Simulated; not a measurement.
# AlSi23HO48 defect cell: relaxing the atoms and phonons, part 2 of 2

The task, for AlSi23HO48 defect cell: 2 runs in a chain (relaxing the atoms and phonons).

DFT PBE, scalar-relativistic, plane waves, PAW. Earlier steps stand in the parts before.

## Step 3: Phonons

It takes the final geometry of step 2.

File input.yaml:

```yaml
crystal:
  lattice:
    - [9.8316, 0.0, 0.0]
    - [-4.9158, 8.51441536, 0.0]
    - [0.0, 0.0, 10.8182]
  atoms:
    - { symbol: H, position: [0.4503185184, 0.9387116535, 0.0848327765] }
    - { symbol: O, position: [0.334450302, 0.8794883797, 0.0965075687] }
    - { symbol: Al, position: [0.2741886676, 0.0144701088, 0.1697216021] }
    - { symbol: Si, position: [0.238697902, 0.7299398546, -0.0065770563] }
    - { symbol: O, position: [0.4548440948, 0.1538706474, 0.2243409653] }
    - { symbol: O, position: [0.6325247216, 0.926868368, 0.2824510063] }
    - { symbol: O, position: [0.4322844971, 0.6342957117, 0.2240855679] }
    - { symbol: O, position: [0.3571905696, 0.785788402, 0.3911323254] }
    - { symbol: O, position: [0.2042720695, 0.5703381351, 0.0606974087] }
    - { symbol: Si, position: [0.496737673, 0.759822942, 0.338007135] }
    - { symbol: O, position: [0.3594271349, 0.7821714383, 0.8791170818] }
    - { symbol: O, position: [0.6758126613, 0.0594658386, 0.0644641837] }
    - { symbol: O, position: [0.1413718, 0.9264776101, 0.2858934794] }
    - { symbol: Si, position: [0.2669336567, 0.4970278578, 0.1678233044] }
    - { symbol: Si, position: [0.7569322263, -0.0006540597, 0.1691028869] }
    - { symbol: O, position: [0.200588742, 0.0663360261, 0.0459928095] }
    - { symbol: O, position: [0.0772832626, 0.7212355964, 0.9531556461] }
    - { symbol: O, position: [0.5567850564, 0.2037543313, 0.9455217409] }
    - { symbol: O, position: [0.5661414248, 0.6996408435, 0.94235941] }
    - { symbol: Si, position: [0.0022090424, 0.7645629819, 0.3360650842] }
    - { symbol: O, position: [0.940039388, 0.6359062681, 0.2233636623] }
    - { symbol: O, position: [0.1372469566, 0.4304612421, 0.2778646693] }
    - { symbol: Si, position: [0.4998314673, 0.7553116415, 0.8269515792] }
    - { symbol: Si, position: [0.7206681705, 0.2309528462, 0.003425483] }
    - { symbol: Si, position: [0.2282546185, 0.7274186408, 0.5024485289] }
    - { symbol: Si, position: [0.5083083217, 0.2758383647, 0.3366173129] }
    - { symbol: O, position: [0.0608443739, 0.6967429298, 0.4501913451] }
    - { symbol: O, position: [0.7891490172, 0.8684597572, 0.107594097] }
    - { symbol: O, position: [0.5728114438, 0.2164338945, 0.4520710321] }
    - { symbol: O, position: [0.5656337603, 0.6985847524, 0.4477246672] }
    - { symbol: O, position: [0.2932880203, 0.3622550782, 0.1068522516] }
    - { symbol: Si, position: [0.7324981754, 0.7340284718, 0.0016166445] }
    - { symbol: O, position: [0.7894117721, 0.3623269368, 0.1118270571] }
    - { symbol: O, position: [0.6343813076, 0.9217458216, 0.7724300791] }
    - { symbol: O, position: [0.9212089198, 0.14309488, 0.218173585] }
    - { symbol: Si, position: [0.0027960719, 0.7717980605, 0.8380329811] }
    - { symbol: Si, position: [0.2276674313, 0.2304263339, -0.0038493921] }
    - { symbol: Si, position: [0.4930623072, 0.2672844293, 0.8323472552] }
    - { symbol: O, position: [0.1355130915, 0.9323687852, 0.7742406895] }
    - { symbol: O, position: [0.6468948791, 0.4461297076, 0.2866188528] }
    - { symbol: O, position: [0.2949797989, 0.8595755826, 0.6115873818] }
    - { symbol: O, position: [0.3654605391, 0.2984523878, 0.3908220415] }
    - { symbol: O, position: [0.2015393484, 0.5627332385, 0.558275234] }
    - { symbol: O, position: [0.3563664411, 0.2990669277, 0.883350189] }
    - { symbol: Si, position: [0.7355694895, 0.236837041, 0.5050913454] }
    - { symbol: O, position: [0.4298295004, 0.1365513762, 0.7224142711] }
    - { symbol: Si, position: [0.7699485407, 0.5036980982, 0.1717668549] }
    - { symbol: O, position: [0.8662841403, 0.2987100809, 0.3952315926] }
    - { symbol: O, position: [0.7032183382, 0.067942775, 0.5567876594] }
    - { symbol: O, position: [0.4298726521, 0.6214428245, 0.7208300485] }
    - { symbol: O, position: [0.8501734866, 0.2844488639, 0.8933940888] }
    - { symbol: O, position: [0.8578829763, 0.7863566815, 0.3865170629] }
    - { symbol: O, position: [0.708181871, 0.5728493391, 0.0617660093] }
    - { symbol: O, position: [0.2044075252, 0.0619930183, 0.5517193453] }
    - { symbol: O, position: [0.8639334376, 0.7976035825, 0.8925094286] }
    - { symbol: Si, position: [-0.0028221224, 0.2662365991, 0.3327881597] }
    - { symbol: O, position: [0.1292531699, 0.4311130433, 0.77863223] }
    - { symbol: Si, position: [0.2664625871, -0.0019226536, 0.6644187345] }
    - { symbol: Si, position: [0.7342034692, 0.7296243821, 0.5001138957] }
    - { symbol: Si, position: [0.2292501528, 0.2261447013, 0.4960145609] }
    - { symbol: O, position: [0.061533981, 0.2073591438, 0.9455800294] }
    - { symbol: O, position: [0.9341892916, 0.6326482807, 0.7351761877] }
    - { symbol: Si, position: [0.2590244413, 0.4901155047, 0.6674754938] }
    - { symbol: Si, position: [-0.0079183044, 0.2650488168, 0.8348736657] }
    - { symbol: Si, position: [0.7667028251, -0.0019316224, 0.6641203988] }
    - { symbol: O, position: [0.6359866329, 0.4312233779, 0.7798430066] }
    - { symbol: O, position: [0.064269887, 0.1942672726, 0.435691306] }
    - { symbol: O, position: [0.8001258857, 0.8657727576, 0.6059985102] }
    - { symbol: O, position: [0.9280342586, 0.1360858012, 0.7240249811] }
    - { symbol: O, position: [0.2788376426, 0.348692487, 0.6111037316] }
    - { symbol: O, position: [0.8007888616, 0.3634434087, 0.6180845077] }
    - { symbol: O, position: [0.7113446135, 0.5697677625, 0.5627862585] }
    - { symbol: Si, position: [0.7705923848, 0.4997912099, 0.6731363421] }
scf:
  occupations: { method: fixed }
output:
  stress: false
  eigenvalues: true
kpoints:
  mp_grid: { grid: [1, 1, 1] }
hamiltonian:
  xc: pbe
  pseudopotentials: { kind: paw, paw: { folder: soft_1 } }
phonons:
  supercell: [1, 1, 1]
  displaced_sites: [0, 1]
  amplitude: 0.01
```

The run is started by

```
$ dft run input.yaml --threads 8 --pin off --max-ram 16384MiB --backend cpu --events-out ev --progress --plain --runs-dir out
```

Standard output:

```text
Warning: RAYON_NUM_THREADS=8 ignored (pool sized by the plan → 8); use --threads N
Engine: dft, aarch64-unknown-linux-gnu
Pseudopotentials: kind: paw
Pseudopotential: H, paw, valence charge 1, recommended cutoff 420 eV (normal), <dir>
Pseudopotential: O, paw, valence charge 6, recommended cutoff 420 eV (normal), <dir>
Pseudopotential: Al, paw, valence charge 3, recommended cutoff 420 eV (normal), <dir>
Pseudopotential: Si, paw, valence charge 4, recommended cutoff 420 eV (normal), <dir>
Functional definition: PBE
  parameter kappa = 0.804
  parameter beta = 0.06672455060314922
  exchange = pbe_x(kappa = kappa, mu = beta*pi^2/3)
  correlation = pbe_c(beta = beta)
Crystal: 73 atoms, lattice volume = 905.595 Å³
Basis set: ecut = 420 eV, 17821 PW (Γ), exchange–correlation on 144×144×150 points (8 copies of the dense FFT grid, shifted against one another)
Bands: 265, of which v1, the nominal top of the filled ones, is band 192 counted from 1 (191 counted from 0)
Symmetry: 1 space group operations
k-points: 1
Non-local potential: H, projectors of the file, l = 0: 2, l = 1: 1
Non-local potential: O, projectors of the file, l = 0: 2, l = 1: 2, l = 2: 1
Non-local potential: Al, projectors of the file, l = 0: 2, l = 1: 2, l = 2: 1
Non-local potential: Si, projectors of the file, l = 0: 2, l = 1: 2, l = 2: 1
PAW form: soft (Blöchl's): semilocal exchange-correlation on the pseudo side does not see the compensation charge
PAW one-centre angular grid: H, 110 points (default); XC on 64 Gauss nodes
PAW one-centre angular grid: O, 110 points (default); XC on 64 Gauss nodes
PAW one-centre angular grid: Al, 110 points (default); XC on 64 Gauss nodes
PAW one-centre angular grid: Si, 110 points (default); XC on 64 Gauss nodes
Initial density: superposition of atomic densities (chi_scale 0.1, normalization cell, long waves kept (reshape's long-wave potential 0.04 eV rms))
Initial wavefunctions: pseudopotential atomic-orbital guess
Functional: x = pbe(κ = 0.804, μ = 0.2195149727645171), c = pbe(β = 0.06672455060314922)
SCF iter   1: F=—  HF=-42534.424836 eV  |F-HF|=—  |Δ(HF+E_count)|=         —  Δρ=1.32e-1  dr2=1.42e2  ethr=3.10e-3  ⟨swp⟩=4.0  Hψ=1037  notcnv=0  defer=68
preconditioner: auto → Resta (q_TF=auto, 2.365 Å⁻¹)  ε∞=2.8  [insulator: Δε(μ)=7.100 eV  Ē_g=17.977 eV  n_scr=212 (ndim 8)  ℏωp=24.2 eV  f_vac=0.004  ε∞_Penn≈2.8]
SCF iter   2: F=—  HF=-42495.383006 eV  |F-HF|=—  |Δ(HF+E_count)|=    3.90e1  Δρ=4.42e-2  dr2=7.62e0  ethr=3.10e-3  ⟨swp⟩=4.0  Hψ=649  notcnv=0  defer=70
SCF iter   3: F=—  HF=-42494.950483 eV  |F-HF|=—  |Δ(HF+E_count)|=   4.33e-1  Δρ=2.19e-2  dr2=2.42e0  ethr=1.98e-3  ⟨swp⟩=2.0  Hψ=308  notcnv=0  defer=70
SCF iter   4: F=—  HF=-42495.106695 eV  |F-HF|=—  |Δ(HF+E_count)|=   1.56e-1  Δρ=2.39e-3  dr2=3.96e-2  ethr=6.31e-4  ⟨swp⟩=3.0  Hψ=300  notcnv=0  defer=71
SCF iter   5: F=—  HF=-42495.134339 eV  |F-HF|=—  |Δ(HF+E_count)|=   2.76e-2  Δρ=1.53e-3  dr2=1.53e-2  ethr=1.03e-5  ⟨swp⟩=3.0  Hψ=492  notcnv=0  defer=71
SCF iter   6: F=—  HF=-42495.138286 eV  |F-HF|=—  |Δ(HF+E_count)|=   3.95e-3  Δρ=3.81e-4  dr2=1.06e-3  ethr=3.99e-6  ⟨swp⟩=2.0  Hψ=347  notcnv=0  defer=71
SCF iter   7: F=—  HF=-42495.139306 eV  |F-HF|=—  |Δ(HF+E_count)|=   1.02e-3  Δρ=1.16e-4  dr2=9.25e-5  ethr=2.76e-7  ⟨swp⟩=2.0  Hψ=392  notcnv=0  defer=71
SCF iter   8: F=—  HF=-42495.139336 eV  |F-HF|=—  |Δ(HF+E_count)|=   3.04e-5  Δρ=5.03e-5  dr2=1.63e-5  ethr=2.41e-8  ⟨swp⟩=3.0  Hψ=391  notcnv=0  defer=70
SCF iter   9: F=—  HF=-42495.138688 eV  |F-HF|=—  |Δ(HF+E_count)|=   6.48e-4  Δρ=6.98e-6  dr2=4.34e-7  ethr=4.24e-9  ⟨swp⟩=2.0  Hψ=390  notcnv=0  defer=67
SCF iter  10: F=—  HF=-42495.138689 eV  |F-HF|=—  |Δ(HF+E_count)|=   9.92e-7  Δρ=5.08e-6  dr2=1.68e-7  ethr=1.13e-10  ⟨swp⟩=3.0  Hψ=485  notcnv=0  defer=67
[... 3 lines left out ...]
SCF 1 converged in 13 iterations: F = -42495.138689 eV  dr2 = 1.40e-10
[... 13 lines left out ...]
SCF 2 converged in 9 iterations: F = -42495.136692 eV  dr2 = 1.71e-11
[... 8 lines left out ...]
SCF 3 converged in 6 iterations: F = -42495.136795 eV  dr2 = 1.49e-11
[... 2 lines left out ...]
eigensolver tolerance schedule calibrated: the retry pair's looser diagonalisation under-reported the residual by θ = 0.46 (0.10/decade); ethr = c·dr2/N_el runs at the constant in force after the calibration composes with the one it found (an armed cap, an earlier calibration), c = 9.1e-2
[... 9 lines left out ...]
SCF 4 converged in 9 iterations: F = -42495.137168 eV  dr2 = 2.10e-11
[... 8 lines left out ...]
SCF 5 converged in 6 iterations: F = -42495.137195 eV  dr2 = 1.10e-11
[... 2 lines left out ...]
eigensolver tolerance schedule calibrated: the retry pair's looser diagonalisation under-reported the residual by θ = 0.49 (0.10/decade); ethr = c·dr2/N_el runs at the constant in force after the calibration composes with the one it found (an armed cap, an earlier calibration), c = 9.1e-2
[... 9 lines left out ...]
SCF 6 converged in 9 iterations: F = -42495.137860 eV  dr2 = 1.32e-11
[... 8 lines left out ...]
SCF 7 converged in 6 iterations: F = -42495.137883 eV  dr2 = 8.75e-12
[... 11 lines left out ...]
SCF 8 converged in 9 iterations: F = -42495.137241 eV  dr2 = 1.53e-11
[... 8 lines left out ...]
SCF 9 converged in 6 iterations: F = -42495.137309 eV  dr2 = 1.09e-11
[... 10 lines left out ...]
SCF 10 converged in 8 iterations: F = -42495.138035 eV  dr2 = 7.28e-11
[... 7 lines left out ...]
SCF 11 converged in 5 iterations: F = -42495.138122 eV  dr2 = 5.49e-11
[... 10 lines left out ...]
SCF 12 converged in 8 iterations: F = -42495.138511 eV  dr2 = 5.15e-11
[... 6 lines left out ...]
SCF 13 converged in 5 iterations: F = -42495.138548 eV  dr2 = 3.96e-11
SCF converged after 13 iterations
Free energy (F): -42495.138689 eV
Harris-Foulkes:  -42495.138689 eV  (|F-HF|=1.46e-10)
Internal energy: -42495.138689 eV  (E = F + TS)
E sigma→0 (E₀):  -42495.138689 eV
Fermi energy:    2.907035 eV
--- Per-component energies (eV) ---
  E_band       = -1606.043254
  E_kinetic    = 9315.014259
  E_local      = -23000.794084  (includes V_loc(G=0)·N_el)
  E_nonlocal   = 3027.733347
  E_hartree    = 8404.668814
  E_xc         = -4813.666337
  E_vxc        = -5567.149886  (∫ρ·V_xc dr)
  E_paw        = -20101.505375  (= ΣΔE_a)
  E_vpaw       = -2190.224386  (= ΣTr[D̂ρ^β])
  E_aug_tail   = 0.038937  (compensation charges beyond the density's cutoff)
  E_ewald      = -15326.628250
  E_smearing   = -0.000000  (= −TS)
  E_closure    = -0.000000  (closes the sum)
  Σ components = -42495.138689   (vs F -42495.138689, Δ=0.00e0)
--- Forces (eV/Å), atoms counted from 1 ---
  atom   1  H     -0.00601871    -0.00435259    -0.00207903
  atom   2  O     -0.00281179    -0.00197929    -0.00130161
  atom   3  Al     0.00083533    -0.00613279    -0.00268022
  atom   4  Si    -0.00206223     0.00573128     0.00529954
  atom   5  O      0.00096305     0.00285578     0.00159975
  atom   6  O     -0.00053105    -0.00065661    -0.00022204
  atom   7  O      0.00032375    -0.00132632    -0.00070451
  atom   8  O      0.00098214     0.00011743    -0.00043100
  atom   9  O      0.00010442    -0.00220328     0.00018653
  atom  10  Si     0.00065496    -0.00055892     0.00451488
  atom  11  O      0.00045386    -0.00147719    -0.00210224
  atom  12  O     -0.00043928     0.00016901    -0.00067876
  atom  13  O      0.00026323    -0.00119657    -0.00016715
  atom  14  Si     0.00022816     0.00196127     0.00117007
  atom  15  Si     0.00353445     0.00173441     0.00258578
  atom  16  O      0.00118278     0.00065294    -0.00101998
  atom  17  O      0.00051269    -0.00009412    -0.00027012
  atom  18  O      0.00105985     0.00107357     0.00069000
  atom  19  O      0.00035737    -0.00118677     0.00050289
  atom  20  Si     0.00073237     0.00195570    -0.00090241
  atom  21  O      0.00079922     0.00028226    -0.00166390
  atom  22  O     -0.00077101    -0.00193138    -0.00066636
  atom  23  Si     0.00018192     0.00065065    -0.00414710
  atom  24  Si     0.00181459     0.00383763     0.00014429
  atom  25  Si     0.00052723    -0.00111499    -0.00101175
  atom  26  Si    -0.00188635     0.00066839     0.00270378
  atom  27  O     -0.00039080    -0.00062621     0.00030497
  atom  28  O     -0.00023756     0.00002740    -0.00049794
  atom  29  O     -0.00056726     0.00029505    -0.00016331
  atom  30  O      0.00004341     0.00006546    -0.00004299
  atom  31  O     -0.00023468    -0.00068219    -0.00168437
  atom  32  Si    -0.00128979     0.00159664     0.00086726
  atom  33  O     -0.00054097    -0.00099614    -0.00053414
  atom  34  O     -0.00012413    -0.00022740     0.00016754
  atom  35  O      0.00090204     0.00087405    -0.00010397
  atom  36  Si    -0.00052125     0.00018046     0.00020558
  atom  37  Si     0.00062077    -0.00024018     0.00260639
  atom  38  Si     0.00159804    -0.00063330    -0.00184205
  atom  39  O     -0.00061920     0.00023099     0.00124431
  atom  40  O     -0.00044115    -0.00028468     0.00009765
  atom  41  O     -0.00026555     0.00121902     0.00163486
  atom  42  O      0.00116781    -0.00060330    -0.00067293
  atom  43  O      0.00023534     0.00029145     0.00136969
  atom  44  O     -0.00136308     0.00108864    -0.00073603
  atom  45  Si     0.00012097    -0.00091077    -0.00145728
  atom  46  O      0.00041685     0.00124637     0.00176459
  atom  47  Si     0.00274067     0.00086045    -0.00112307
  atom  48  O      0.00016881     0.00060983     0.00044762
  atom  49  O      0.00002763     0.00025287     0.00053807
  atom  50  O      0.00040477    -0.00042140     0.00038760
  atom  51  O     -0.00063620     0.00069802    -0.00033066
  atom  52  O      0.00001869    -0.00045640     0.00000132
  atom  53  O      0.00053966    -0.00131885     0.00061920
  atom  54  O     -0.00008740     0.00022452     0.00054936
  atom  55  O      0.00053651     0.00017403     0.00006766
  atom  56  Si     0.00006480     0.00002081    -0.00079124
  atom  57  O     -0.00070921    -0.00031326     0.00156144
  atom  58  Si     0.00101510    -0.00233302    -0.00297351
  atom  59  Si    -0.00213460     0.00111404     0.00034302
  atom  60  Si    -0.00021071     0.00153146     0.00000932
  atom  61  O     -0.00113836    -0.00059266    -0.00033217
  atom  62  O     -0.00076017    -0.00082127    -0.00007654
  atom  63  Si    -0.00103882     0.00081232    -0.00293648
  atom  64  Si     0.00022365     0.00117700     0.00146174
  atom  65  Si     0.00035857    -0.00103161    -0.00162250
  atom  66  O     -0.00066892    -0.00003147     0.00069649
  atom  67  O      0.00000962     0.00030546    -0.00018212
  atom  68  O      0.00052460    -0.00037210    -0.00032971
  atom  69  O     -0.00005009     0.00010009     0.00055158
  atom  70  O      0.00060202    -0.00068458     0.00011441
  atom  71  O      0.00018291     0.00109893     0.00162325
  atom  72  O      0.00017538    -0.00057692     0.00083286
  atom  73  Si     0.00034154     0.00058063    -0.00098493
  max |Σ_I F_I| component: 2.19e-6 eV/Å
--- Band table (eV) ---
[... 1 line left out ...]
--- Phonons: 12 displaced members + reference (amplitude 0.01 Å, Σ member SCF iterations 86) ---
  symmetry images taken by strict's conditions (phonons.symmetry_images: auto; settled by no image being taken that strict refuses)
  force constants formed among 2 of 73 sites (H 0, O 1); the other 71 at rest. The modes move the named sites alone.
  the frequencies, the zero-point energy and the sums are of the block with the acoustic sum rule laid on its rows. Row sums over every site: 1.9e-4 eV/Å² at the most
  transpose residual: 6.7e-3 eV/Å²
  largest component of a force at the reference: 6.0e-3 eV/Å on a named site, 6.1e-3 eV/Å on a site at rest
  frequencies among the named sites at Γ of the cell (cm⁻¹): 276.38 421.21 668.44 674.86 1167.31 3274.06
  unstable modes among the named sites: 0
  frequencies as built, with no sum rule (cm⁻¹): 276.38 421.21 668.43 674.86 1167.30 3274.06
  zero-point energy: 0.401849 eV/cell   skipped modes (ω ≤ 0): 0
  not written: the harmonic force-constant file, the file of eigenvectors (these modes' are written with the force constants), the density of states and the dispersion, which are of every site
```

Run time: 87 s. Hardware: 8 threads of Arm Neoverse N1, shared host; peak memory 1.1 GiB.

## Step 4: Summary of results

This closing draws on all 2 parts.

| step | energy (eV) | gap on the mesh (eV) | time |
| --- | --- | --- | --- |
| 2 | -42495.139 | 5.39 | 2 min |

| quantity | value |
| --- | --- |
| local modes (step 3) | 276, 421, 668, 675, 1167, 3274 cm⁻¹ |

What this shows: The modes of step 3 move 2 of the 73 atoms alone, the rest held, so they are local, harmonic estimates and the soft ones are least sound.

The gaps are Kohn-Sham values of a semilocal functional, not quasiparticle or optical gaps. Such gaps usually fall short of the measured ones.
